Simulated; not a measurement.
# C4H9AsGe: single point in a Gaussian basis, by script

The task is a single point in a Gaussian basis, for C4H9AsGe.

Computed with an electronic-structure code, driven from Python. Level of theory: wB97X-V/def2-SVPD.

### Step 1. Starting point

Bond lengths: C1–C2 1.463 Å, C2–C3 1.205 Å, C3–Ge4 1.893 Å, Ge4–C5 1.944 Å, Ge4–As6 2.397 Å, C1–H7 1.109 Å, C1–H8 1.109 Å, C1–H9 1.109 Å, Ge4–H10 1.550 Å, C5–H11 1.109 Å, C5–H12 1.109 Å, C5–H13 1.109 Å, As6–H14 1.564 Å, As6–H15 1.564 Å. Angles (14 of 23 angles, heavy atoms first): C1–C2–C3 180.0°, C2–C3–Ge4 179.9°, C3–Ge4–C5 109.4°, C3–Ge4–As6 109.3°, C5–Ge4–As6 109.3°, C2–C1–H7 109.5°, C2–C1–H8 109.5°, C2–C1–H9 109.5°, C3–Ge4–H10 109.6°, C5–Ge4–H10 109.6°, As6–Ge4–H10 109.7°, Ge4–C5–H11 109.4°, Ge4–C5–H12 109.5°, Ge4–C5–H13 109.4°.

No structure file is read: the coordinates are typed or built in the script.

### Step 2. Script

Input file energy.py:

```python
"""Electronic structure of the C4H9AsGe molecule."""

import json

import dft as az
from ase import Atoms

atoms = Atoms(["C", "C", "C", "Ge", "C", "As", "H", "H", "H", "H", "H", "H", "H", "H", "H"], positions=[
    [3.2092, -0.3048, -0.0072],
    [1.7586, -0.2518, -0.1878],
    [0.5635, -0.2078, -0.3362],
    [-1.3137, -0.1361, -0.5677],
    [-2.1824, -0.9979, 0.9426],
    [-2.0099, 2.1551, -0.682],
    [3.6667, -0.8635, -0.8495],
    [3.6168, 0.7268, 0.0168],
    [3.4446, -0.8176, 0.948],
    [-1.7038, -0.8658, -1.8781],
    [-1.9019, -0.4722, 1.8783],
    [-1.8575, -2.0569, 1.0007],
    [-3.2828, -0.9544, 0.8092],
    [-0.847, 2.5162, -1.663],
    [-1.1605, 2.5308, 0.576],
])
c4h9asge = az.Crystal.molecule_from_ase(atoms)

setup = (
    c4h9asge.calculation()
    .basis(gaussian="def2-SVPD")
    .functional(az.LibraryFunctional("wB97X-V"))
)
outcome = setup.run(threads=1)
data = outcome.report

print("reference energy %16.6f eV" % data["reference_energy_ev"])
print("total energy     %16.6f eV" % data["free_energy_ev"])
print("occupied (up, down):", data["n_occupied"], " virtual:", data["n_virtual"], " frozen:", data["n_frozen"])

field = data["mean_field"]
print("<S^2> =", round(abs(field["state"]["spin_squared"]), 4), " relativity:", field["relativity"])
print("passes:", field["passes"])
if "symmetry" in field:
    print("occupied orbitals by irrep:", field["symmetry"]["occupied"])
with open("c4h9asge.json", "w") as handle:
    json.dump({k: data[k] for k in ("free_energy_ev", "reference_energy_ev", "n_occupied", "n_virtual")}, handle, indent=1)
```

### Step 3. The run

Run with:

```sh
$ python energy.py
```

What it wrote:

```text
reference energy   -121623.860382 eV
total energy       -121623.860382 eV
occupied (up, down): [49, 49]  virtual: [179, 179]  frozen: 0
<S^2> = 0.0  relativity: none
passes: {'evaluations': 17, 'products': 15}
occupied orbitals by irrep: [{'A': 49}, {'A': 49}]
```

Wall time 26 s (1 thread of Intel Xeon 6975P-C (Granite Rapids), shared host); peak memory 1.1 GiB.

File c4h9asge.json afterwards:

```json
{
 "free_energy_ev": -121623.8603821828,
 "reference_energy_ev": -121623.8603821828,
 "n_occupied": [
  49,
  49
 ],
 "n_virtual": [
  179,
  179
 ]
}
```

### Step 4. The run's own record

The report of the run holds:

| item | value |
| --- | --- |
| SCF cycles in all | 19 |
| orbitals | 228 |
| total energy (eV) | -121623.86038 |

### Step 5. Again, from the shell

Run from a file, the same calculation prints its log.

Input file input.yaml:

```yaml
crystal:
  periodic: [false, false, false]
  atoms:
    - { symbol: C, position_ang: [3.2092, -0.3048, -0.0072] }
    - { symbol: C, position_ang: [1.7586, -0.2518, -0.1878] }
    - { symbol: C, position_ang: [0.5635, -0.2078, -0.3362] }
    - { symbol: Ge, position_ang: [-1.3137, -0.1361, -0.5677] }
    - { symbol: C, position_ang: [-2.1824, -0.9979, 0.9426] }
    - { symbol: As, position_ang: [-2.0099, 2.1551, -0.682] }
    - { symbol: H, position_ang: [3.6667, -0.8635, -0.8495] }
    - { symbol: H, position_ang: [3.6168, 0.7268, 0.0168] }
    - { symbol: H, position_ang: [3.4446, -0.8176, 0.948] }
    - { symbol: H, position_ang: [-1.7038, -0.8658, -1.8781] }
    - { symbol: H, position_ang: [-1.9019, -0.4722, 1.8783] }
    - { symbol: H, position_ang: [-1.8575, -2.0569, 1.0007] }
    - { symbol: H, position_ang: [-3.2828, -0.9544, 0.8092] }
    - { symbol: H, position_ang: [-0.847, 2.5162, -1.663] }
    - { symbol: H, position_ang: [-1.1605, 2.5308, 0.576] }
basis:
  gaussian: { orbitals: def2-SVPD }
hamiltonian:
  xc: { name: wB97X-V }
```

Run with:

```sh
$ dft run input.yaml --threads 1 --pin off --max-ram 4096MiB --backend cpu --events-out ev --progress --plain --runs-dir out
```

What it wrote, shortened:

```text
Warning: RAYON_NUM_THREADS=1 ignored (pool sized by the plan → 1); use --threads N
[...]
Functional definition: wB97X-V
[...]
      + integral(e_c_pw_opposite_spin*poly(b97_u_opposite, cos0, cos1)) + vv10(b, c)
2108 factors; their error is unknown
728 factors; integrals over basis functions are off by at most 6.2e-6 eV
[...]
mean field -121623.86038510 eV, -4469.5944295390 hartree, gradient 4.3e-5 eV, S^2 0.000000; 0 other end points of the search recorded, 0 dependent functions left out
reference -121623.86038218 eV, -4469.5944294317 hartree; 49, 49 occupied and 179, 179 virtual orbitals, 2108 factors
Total energy: -121623.86038218 eV, -4469.5944294317 hartree
```

It took 26 s on 1 thread of Intel Xeon 6975P-C (Granite Rapids), shared host; peak memory 1 GiB.

Script and command line differ by 0.000 meV in the energy.

### Step 6. Outcome

```
    quantity            value
total energy  -121623.8604 eV
```

What this shows: The run converged in 19 cycles with 228 orbitals. Total energies depend on the basis set; only differences at equal settings carry meaning. The geometry is a force-field or estimated start, not a minimum of this method, and the basis set is short of its limit.
